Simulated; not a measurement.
# CH10N2Si2: molecular dynamics

Aim: follow the molecule's vibrations and see whether its bonds hold. The start is relaxed first. Runs: 100 steps of 0.5 fs under a Nosé-Hoover thermostat at 1000 K; 100 steps of 0.5 fs under a Langevin thermostat at 300 K; 100 steps of 0.5 fs at constant energy (fourth-order Milne integrator), with velocities drawn for 1000 K. SMILES of the start: C[Si](N)(N)[SiH3].

All numbers below are computed with an electronic-structure code (RKS PBE-D4/6-31G).

**1. Starting point**

Bond lengths: Si1–C2 1.870 Å, C2–H3 1.110 Å, C2–H4 1.110 Å, C2–H5 1.110 Å, Si1–N6 1.820 Å, N6–H7 1.060 Å, N6–H8 1.060 Å, Si1–N9 1.819 Å, N9–H10 1.060 Å, N9–H11 1.060 Å, Si1–Si12 2.218 Å, Si12–H13 1.460 Å, Si12–H14 1.460 Å, Si12–H15 1.460 Å. Angles (14 of 24 angles, heavy atoms first): C2–Si1–N6 109.5°, C2–Si1–N9 109.5°, C2–Si1–Si12 109.5°, N6–Si1–N9 109.5°, N6–Si1–Si12 109.5°, N9–Si1–Si12 109.5°, Si1–C2–H3 109.5°, Si1–C2–H4 109.5°, Si1–C2–H5 109.5°, Si1–N6–H7 120.0°, Si1–N6–H8 120.0°, Si1–N9–H10 120.0°, Si1–N9–H11 120.0°, Si1–Si12–H13 109.5°.

Structure file:

```xyz
15

Si    0.0000    0.0000    0.0000
C     0.0000    0.0000    1.8700
H    -0.9996   -0.3092    2.2405
H     0.7676   -0.7111    2.2405
H     0.2320    1.0203    2.2405
N     1.7163    0.0000   -0.6061
H     2.2145   -0.9180   -0.7868
H     2.2175    0.9180   -0.7783
N    -0.8572    1.4851   -0.6061
H    -1.8773    1.4300   -0.8888
H    -0.3367    2.4058   -0.6766
Si   -1.0456   -1.8115   -0.7393
H    -1.7029   -2.4846    0.3772
H    -2.0454   -1.4265   -1.7311
H    -0.0777   -2.7173   -1.3511
```

**2. Preparing the start**

Input file input.yaml:

```yaml
crystal:
  periodic: [false, false, false]
  atoms:
    - { symbol: Si, position_ang: [0.0, 0.0, 0.0] }
    - { symbol: C, position_ang: [0.0, 0.0, 1.87] }
    - { symbol: H, position_ang: [-0.9996, -0.3092, 2.2405] }
    - { symbol: H, position_ang: [0.7676, -0.7111, 2.2405] }
    - { symbol: H, position_ang: [0.232, 1.0203, 2.2405] }
    - { symbol: "N", position_ang: [1.7163, 0.0, -0.6061] }
    - { symbol: H, position_ang: [2.2145, -0.918, -0.7868] }
    - { symbol: H, position_ang: [2.2175, 0.918, -0.7783] }
    - { symbol: "N", position_ang: [-0.8572, 1.4851, -0.6061] }
    - { symbol: H, position_ang: [-1.8773, 1.43, -0.8888] }
    - { symbol: H, position_ang: [-0.3367, 2.4058, -0.6766] }
    - { symbol: Si, position_ang: [-1.0456, -1.8115, -0.7393] }
    - { symbol: H, position_ang: [-1.7029, -2.4846, 0.3772] }
    - { symbol: H, position_ang: [-2.0454, -1.4265, -1.7311] }
    - { symbol: H, position_ang: [-0.0777, -2.7173, -1.3511] }
basis:
  gaussian: { orbitals: "6-31G" }
hamiltonian:
  xc: pbe
  dispersion: d4
relax:
  f_tol: 0.02
  max_steps: 40
```

The run is started by

```bash
> dft run input.yaml --threads 1 --pin off --max-ram 2048MiB --backend cpu --events-out ev --progress --plain --runs-dir out
```

What it wrote, shortened:

```text
Warning: RAYON_NUM_THREADS=1 ignored (pool sized by the plan → 1); use --threads N
[...]
Functional definition: PBE
[...]
1057 factors; integrals over basis functions are off by at most 1.7e-4 eV
[...]
mean field -19918.83152720 eV, -732.0035571556 hartree, gradient 3.8e-5 eV, S^2 0.000000; 0 other end points of the search recorded, 0 dependent functions left out
[...]
reference -19918.83156502 eV, -732.0035585457 hartree; 29, 29 occupied and 44, 44 virtual orbitals, 1057 factors
relax step   1: F+E_penalty+E_count = -19919.18431511 eV  Δ(F+E_penalty+E_count) = +0.000e0 eV  max|allowed force component| = 2.237e0 eV/Å  Δτ_max = 0.0000 Å  (25 SCF iters, accepted)
[...]
relax step   7: F+E_penalty+E_count = -19919.95481996 eV  Δ(F+E_penalty+E_count) = -5.326e-2 eV  max|allowed force component| = 1.109e-1 eV/Å  Δτ_max = 0.2000 Å  (26 SCF iters, accepted)
[...]
relax step  10: F+E_penalty+E_count = -19919.95903992 eV  Δ(F+E_penalty+E_count) = +3.290e-3 eV  max|allowed force component| = 1.406e-1 eV/Å  Δτ_max = 0.0946 Å  (23 SCF iters, rejected (line search))
[...]
relax step  12: F+E_penalty+E_count = -19919.96611968 eV  Δ(F+E_penalty+E_count) = -1.764e-3 eV  max|allowed force component| = 1.716e-2 eV/Å  Δτ_max = 0.0494 Å  (23 SCF iters, accepted)
[...]
relax step  13: F+E_penalty+E_count = -19919.96767803 eV  Δ(F+E_penalty+E_count) = -1.558e-3 eV  max|allowed force component| = 5.661e-2 eV/Å  Δτ_max = 0.0725 Å  (24 SCF iters, accepted)
[...]
1057 factors; integrals over basis functions are off by at most 1.7e-4 eV
```

**3. More of the same log: start relaxed**

Output, continued:

```text
mean field -19919.62404220 eV, -732.0326815448 hartree, gradient 5.7e-5 eV, S^2 0.000000; 0 other end points of the search recorded, 0 dependent functions left out
the calculation of the forces begins
reference -19919.62408061 eV, -732.0326829564 hartree; 29, 29 occupied and 44, 44 virtual orbitals, 1057 factors
relax step  14: F+E_penalty+E_count = -19919.96888020 eV  Δ(F+E_penalty+E_count) = -1.202e-3 eV  max|allowed force component| = 1.356e-1 eV/Å  Δτ_max = 0.1097 Å  (23 SCF iters, accepted)
these checks for a lower state are left out or cut short: starts, cluster_reference, orbital_swaps, neighbouring_geometries, increment
1057 factors; integrals over basis functions are off by at most 1.7e-4 eV
mean field evaluation 96: about -19919.6349 eV, gradient 3.2e-1 eV
mean field -19919.62560853 eV, -732.0327391064 hartree, gradient 8.1e-6 eV, S^2 0.000000; 0 other end points of the search recorded, 0 dependent functions left out
the calculation of the forces begins
reference -19919.62564694 eV, -732.0327405180 hartree; 29, 29 occupied and 44, 44 virtual orbitals, 1057 factors
relax step  15: F+E_penalty+E_count = -19919.97043858 eV  Δ(F+E_penalty+E_count) = -1.558e-3 eV  max|allowed force component| = 9.445e-2 eV/Å  Δτ_max = 0.0152 Å  (23 SCF iters, accepted)
these checks for a lower state are left out or cut short: starts, cluster_reference, orbital_swaps, neighbouring_geometries, increment
1057 factors; integrals over basis functions are off by at most 1.7e-4 eV
mean field -19919.62746734 eV, -732.0328074162 hartree, gradient 5.8e-5 eV, S^2 0.000000; 0 other end points of the search recorded, 0 dependent functions left out
the calculation of the forces begins
reference -19919.62750571 eV, -732.0328088262 hartree; 29, 29 occupied and 44, 44 virtual orbitals, 1057 factors
relax step  16: F+E_penalty+E_count = -19919.97260844 eV  Δ(F+E_penalty+E_count) = -2.170e-3 eV  max|allowed force component| = 3.208e-2 eV/Å  Δτ_max = 0.0754 Å  (23 SCF iters, accepted)
these checks for a lower state are left out or cut short: starts, cluster_reference, orbital_swaps, neighbouring_geometries, increment
1057 factors; integrals over basis functions are off by at most 1.7e-4 eV
mean field -19919.62872028 eV, -732.0328534610 hartree, gradient 5.6e-5 eV, S^2 0.000000; 0 other end points of the search recorded, 0 dependent functions left out
the calculation of the forces begins
reference -19919.62875858 eV, -732.0328548687 hartree; 29, 29 occupied and 44, 44 virtual orbitals, 1057 factors
relax step  17: F+E_penalty+E_count = -19919.97378555 eV  Δ(F+E_penalty+E_count) = -1.177e-3 eV  max|allowed force component| = 7.617e-2 eV/Å  Δτ_max = 0.1359 Å  (22 SCF iters, accepted)
these checks for a lower state are left out or cut short: starts, cluster_reference, orbital_swaps, neighbouring_geometries, increment
1057 factors; integrals over basis functions are off by at most 1.7e-4 eV
mean field -19919.62936092 eV, -732.0328770043 hartree, gradient 6.3e-5 eV, S^2 0.000000; 0 other end points of the search recorded, 0 dependent functions left out
the calculation of the forces begins
reference -19919.62939924 eV, -732.0328784123 hartree; 29, 29 occupied and 44, 44 virtual orbitals, 1057 factors
relax step  18: F+E_penalty+E_count = -19919.97445773 eV  Δ(F+E_penalty+E_count) = -6.722e-4 eV  max|allowed force component| = 5.427e-2 eV/Å  Δτ_max = 0.0471 Å  (23 SCF iters, accepted)
these checks for a lower state are left out or cut short: starts, cluster_reference, orbital_swaps, neighbouring_geometries, increment
1057 factors; integrals over basis functions are off by at most 1.7e-4 eV
mean field -19919.63043840 eV, -732.0329166006 hartree, gradient 6.2e-5 eV, S^2 0.000000; 0 other end points of the search recorded, 0 dependent functions left out
the calculation of the forces begins
reference -19919.63047672 eV, -732.0329180090 hartree; 29, 29 occupied and 44, 44 virtual orbitals, 1057 factors
relax step  19: F+E_penalty+E_count = -19919.97539879 eV  Δ(F+E_penalty+E_count) = -9.411e-4 eV  max|allowed force component| = 1.901e-2 eV/Å  Δτ_max = 0.0251 Å  (24 SCF iters, accepted)
these checks for a lower state are left out or cut short: starts, cluster_reference, orbital_swaps, neighbouring_geometries, increment
1057 factors; integrals over basis functions are off by at most 1.7e-4 eV
mean field -19919.63108238 eV, -732.0329402667 hartree, gradient 6.1e-5 eV, S^2 0.000000; 0 other end points of the search recorded, 0 dependent functions left out
the calculation of the forces begins
reference -19919.63112074 eV, -732.0329416763 hartree; 29, 29 occupied and 44, 44 virtual orbitals, 1057 factors
relax step  20: F+E_penalty+E_count = -19919.97589825 eV  Δ(F+E_penalty+E_count) = -4.995e-4 eV  max|allowed force component| = 1.331e-2 eV/Å  Δτ_max = 0.0530 Å  (23 SCF iters, accepted)
these checks for a lower state are left out or cut short: starts, cluster_reference, orbital_swaps, neighbouring_geometries, increment
1057 factors; integrals over basis functions are off by at most 1.7e-4 eV
mean field evaluation 128: about -19919.6427 eV, gradient 5.3e-3 eV
mean field -19919.63132859 eV, -732.0329493147 hartree, gradient 6.1e-5 eV, S^2 0.000000; 0 other end points of the search recorded, 0 dependent functions left out
the calculation of the forces begins
reference -19919.63136702 eV, -732.0329507268 hartree; 29, 29 occupied and 44, 44 virtual orbitals, 1057 factors
relax step  21: F+E_penalty+E_count = -19919.97610627 eV  Δ(F+E_penalty+E_count) = -2.080e-4 eV  max|allowed force component| = 2.754e-2 eV/Å  Δτ_max = 0.0603 Å  (23 SCF iters, accepted)
these checks for a lower state are left out or cut short: starts, cluster_reference, orbital_swaps, neighbouring_geometries, increment
1057 factors; integrals over basis functions are off by at most 1.7e-4 eV
mean field -19919.63147393 eV, -732.0329546558 hartree, gradient 7.2e-6 eV, S^2 0.000000; 0 other end points of the search recorded, 0 dependent functions left out
the calculation of the forces begins
reference -19919.63151238 eV, -732.0329560686 hartree; 29, 29 occupied and 44, 44 virtual orbitals, 1057 factors
relax step  22: F+E_penalty+E_count = -19919.97621789 eV  Δ(F+E_penalty+E_count) = -1.116e-4 eV  max|allowed force component| = 2.402e-2 eV/Å  Δτ_max = 0.0138 Å  (21 SCF iters, accepted)
these checks for a lower state are left out or cut short: starts, cluster_reference, orbital_swaps, neighbouring_geometries, increment
1057 factors; integrals over basis functions are off by at most 1.7e-4 eV
mean field -19919.63153300 eV, -732.0329568267 hartree, gradient 1.2e-5 eV, S^2 0.000000; 0 other end points of the search recorded, 0 dependent functions left out
the calculation of the forces begins
reference -19919.63157147 eV, -732.0329582405 hartree; 29, 29 occupied and 44, 44 virtual orbitals, 1057 factors
relax step  23: F+E_penalty+E_count = -19919.97633420 eV  Δ(F+E_penalty+E_count) = -1.163e-4 eV  max|allowed force component| = 1.572e-2 eV/Å  Δτ_max = 0.0211 Å  (21 SCF iters, accepted)
1057 factors; integrals over basis functions are off by at most 1.7e-4 eV
mean field evaluation 160: about -19919.6315 eV, gradient 3.4e-5 eV
mean field -19919.63153300 eV, -732.0329568267 hartree, gradient 1.2e-5 eV, S^2 0.000000; 1 other end points of the search recorded, 0 dependent functions left out
the calculation of the forces begins
reference -19919.63157147 eV, -732.0329582405 hartree; 29, 29 occupied and 44, 44 virtual orbitals, 1057 factors
Total energy: -19919.97637267 eV, -732.0456294505 hartree
Atom 0 at     0.021494     0.047457    -0.004740 Å, force     0.000294     0.005755    -0.003637 eV/Å
Atom 1 at     0.188862     0.130034     1.901244 Å, force     0.001703     0.001632    -0.001358 eV/Å
Atom 2 at    -0.802702     0.100073     2.381644 Å, force     0.000650     0.000393    -0.000486 eV/Å
Atom 3 at     0.786867    -0.721451     2.262447 Å, force    -0.000643     0.000430     0.000281 eV/Å
Atom 4 at     0.697934     1.061863     2.206469 Å, force    -0.000732    -0.004061    -0.001160 eV/Å
Atom 5 at     1.645805     0.013106    -0.731348 Å, force    -0.015718    -0.003490     0.002733 eV/Å
Atom 6 at     1.870480    -0.555690    -1.542649 Å, force     0.007364     0.005575     0.003236 eV/Å
Atom 7 at     2.370127     0.680983    -0.476182 Å, force     0.004103    -0.000967    -0.004774 eV/Å
Atom 8 at    -1.026225     1.428231    -0.413201 Å, force     0.003541    -0.001497     0.008640 eV/Å
Atom 9 at    -1.386264     1.594512    -1.348680 Å, force     0.001412    -0.001416     0.001387 eV/Å
Atom 10 at    -1.208217     2.180421     0.246443 Å, force    -0.000640    -0.002368    -0.005799 eV/Å
Atom 11 at    -1.039639    -1.927014    -0.781751 Å, force     0.000470    -0.000456     0.000363 eV/Å
Atom 12 at    -2.329180    -2.161286    -0.018954 Å, force    -0.001570    -0.000066    -0.001997 eV/Å
Atom 13 at    -1.402871    -1.821261    -2.254018 Å, force    -0.000658     0.000146     0.001211 eV/Å
Atom 14 at    -0.180971    -3.168979    -0.622224 Å, force     0.000427     0.000389     0.001359 eV/Å
Dipole moment:     0.166015     0.356915    -0.003438 e Å
```

Run time: 87 s. Hardware: 1 thread of Intel Xeon Platinum 8488C (Sapphire Rapids), shared host; peak memory 0.17 GiB.

Relaxation path:

```
step  energy from step 1 (eV)  largest force component (eV/Å)
   1                   0.0000                          2.2367
   2                  -0.5083                          1.0073
   3                  -0.5965                          0.4371
   4                  -0.6362                          0.4268
   5                  -0.6910                          0.3091
   6                  -0.7172                          0.8911
   7                  -0.7705                          0.1109
  8x                  -0.7667                          0.2986
   9                  -0.7780                          0.0385
 10x                  -0.7747                          0.1406
  11                  -0.7800                          0.0221
  12                  -0.7818                          0.0172
  13                  -0.7834                          0.0566
  14                  -0.7846                          0.1356
  15                  -0.7861                          0.0944
  16                  -0.7883                          0.0321
  17                  -0.7895                          0.0762
  18                  -0.7901                          0.0543
  19                  -0.7911                          0.0190
  20                  -0.7916                          0.0133
  21                  -0.7918                          0.0275
  22                  -0.7919                          0.0240
  23                  -0.7920                          0.0157
```

Step 1 is the start. 2 steps were tried and not accepted (8, 10; marked x where the table lists them).

After: Bond lengths: Si1–C2 1.915 Å, C2–H3 1.102 Å, C2–H4 1.101 Å, C2–H5 1.105 Å, Si1–N6 1.780 Å, N6–H7 1.016 Å, N6–H8 1.018 Å, Si1–N9 1.781 Å, N9–H10 1.016 Å, N9–H11 1.017 Å, Si1–Si12 2.372 Å, Si12–H13 1.516 Å, Si12–H14 1.520 Å, Si12–H15 1.518 Å. Angles (14 of 24 angles, heavy atoms first): C2–Si1–N6 109.1°, C2–Si1–N9 104.3°, C2–Si1–Si12 113.6°, N6–Si1–N9 117.3°, N6–Si1–Si12 105.0°, N9–Si1–Si12 107.9°, Si1–C2–H3 110.7°, Si1–C2–H4 109.9°, Si1–C2–H5 110.6°, Si1–N6–H7 122.6°, Si1–N6–H8 122.3°, Si1–N9–H10 123.1°, Si1–N9–H11 122.0°, Si1–Si12–H13 110.1°.

**4. Run 1**

100 steps of 0.5 fs under a Nosé-Hoover thermostat at 1000 K, from the relaxed start.

Input file input.yaml:

```yaml
crystal:
  periodic: [false, false, false]
  atoms:
    - { symbol: Si, position_ang: [0.021494, 0.047457, -0.00474] }
    - { symbol: C, position_ang: [0.188862, 0.130034, 1.901244] }
    - { symbol: H, position_ang: [-0.802702, 0.100073, 2.381644] }
    - { symbol: H, position_ang: [0.786867, -0.721451, 2.262447] }
    - { symbol: H, position_ang: [0.697934, 1.061863, 2.206469] }
    - { symbol: "N", position_ang: [1.645805, 0.013106, -0.731348] }
    - { symbol: H, position_ang: [1.87048, -0.55569, -1.542649] }
    - { symbol: H, position_ang: [2.370127, 0.680983, -0.476182] }
    - { symbol: "N", position_ang: [-1.026225, 1.428231, -0.413201] }
    - { symbol: H, position_ang: [-1.386264, 1.594512, -1.34868] }
    - { symbol: H, position_ang: [-1.208217, 2.180421, 0.246443] }
    - { symbol: Si, position_ang: [-1.039639, -1.927014, -0.781751] }
    - { symbol: H, position_ang: [-2.32918, -2.161286, -0.018954] }
    - { symbol: H, position_ang: [-1.402871, -1.821261, -2.254018] }
    - { symbol: H, position_ang: [-0.180971, -3.168979, -0.622224] }
basis:
  gaussian: { orbitals: "6-31G" }
hamiltonian:
  xc: pbe
  dispersion: d4
md:
  timestep: 0.5
  n_steps: 100
  ensemble: nvt_nose_hoover
  temperature: 1000.0
  initial_velocities: maxwell_boltzmann
  seed: 869902
  nose_hoover: { tau: 20.0, chain_length: 5 }
```

The run is started by

```bash
> dft run input.yaml --threads 1 --pin off --max-ram 2048MiB --backend cpu --events-out ev --progress --plain --runs-dir out
```

What it wrote, shortened:

```text
Warning: RAYON_NUM_THREADS=1 ignored (pool sized by the plan → 1); use --threads N
[...]
Functional definition: PBE
[...]
1053 factors; integrals over basis functions are off by at most 1.7e-4 eV
[...]
mean field -19919.63151154 eV, -732.0329560380 hartree, gradient 3.6e-5 eV, S^2 0.000000; 0 other end points of the search recorded, 0 dependent functions left out
[...]
reference -19919.63155120 eV, -732.0329574956 hartree; 29, 29 occupied and 44, 44 virtual orbitals, 1053 factors
[...]
md step    36: t =    18.00 fs  T =   572.1 K  F+E_penalty+E_count = -19918.94503189 eV  E_kin = 0.961307 eV  conserved = -19918.28267194 eV  (24 SCF iters, 3 dispersion substeps)
[...]
md step    47: t =    23.50 fs  T =   706.2 K  F+E_penalty+E_count = -19918.95151473 eV  E_kin = 1.186643 eV  conserved = -19918.28252766 eV  (25 SCF iters, 3 dispersion substeps)
md step    48: t =    24.00 fs  T =   768.7 K  F+E_penalty+E_count = -19919.04121065 eV  E_kin = 1.291700 eV  conserved = -19918.28402057 eV  (26 SCF iters, 3 dispersion substeps)
```

**5. The output, continued: dynamics from the start**

The log, continued, shortened:

```text
md step    49: t =    24.50 fs  T =   838.6 K  F+E_penalty+E_count = -19919.14397114 eV  E_kin = 1.409223 eV  conserved = -19918.28679043 eV  (26 SCF iters, 3 dispersion substeps)
[...]
md step    62: t =    31.00 fs  T =   472.9 K  F+E_penalty+E_count = -19918.37511307 eV  E_kin = 0.794726 eV  conserved = -19918.28177416 eV  (24 SCF iters, 3 dispersion substeps)
[...]
Atom 11 at    -1.047393    -2.007898    -0.739212 Å, force     1.238290     0.558362    -0.366586 eV/Å
Atom 12 at    -2.151965    -2.493695     0.141640 Å, force    -0.427752     0.056482     0.055679 eV/Å
Atom 13 at    -1.450916    -1.874331    -2.261590 Å, force     0.228092    -0.458565     0.841236 eV/Å
Atom 14 at     0.139319    -2.996537    -0.397577 Å, force    -0.664614     0.256018    -0.601603 eV/Å
Dipole moment:     0.336797     0.187203     0.009525 e Å
```

Wall time 5.9 min (1 thread of Intel Xeon Platinum 8488C (Sapphire Rapids), shared host); peak memory 0.16 GiB.

**6. Frames and traces**

One step in 8; energies are changes from step 0:

```
time (fs)  T (K)  potential energy change (meV/atom)  conserved energy change (meV/atom)
      0.0   1000                                 0.0                                0.00
      4.0    528                                54.0                                0.66
      8.0    302                                81.7                                0.93
     12.0    285                                88.1                                0.86
     16.0    697                                48.9                                0.19
     20.0    786                                50.2                                0.49
     24.0    769                                62.3                                0.79
     28.0    540                                95.5                                0.88
     32.0    452                               110.0                                0.91
     36.0    566                               102.5                                0.54
     40.0    891                                73.6                                0.73
     44.0   1107                                59.3                                0.78
     48.0   1052                                74.6                                0.51
     50.0    896                                96.6                                0.82
```

time (fs), T (K) and a bar:
```
      0.0       1000 #########################
      2.0        653 #############
      4.5        561 ##########
      6.5        440 #####
      8.5        376 ###
     11.0        413 ####
     13.0        287 
     15.0        659 #############
     17.5        534 #########
     19.5        778 #################
     21.5        688 ##############
     24.0        769 #################
     26.0        832 ###################
     28.5        587 ###########
     30.5        513 ########
     32.5        467 ######
     35.0        636 ############
     37.0        444 ######
     39.0        872 #####################
     41.5        812 ##################
     43.5       1028 ##########################
     45.5       1139 ##############################
     48.0       1052 ###########################
     50.0        896 #####################
```

(Part 1 of 3 ends here.)
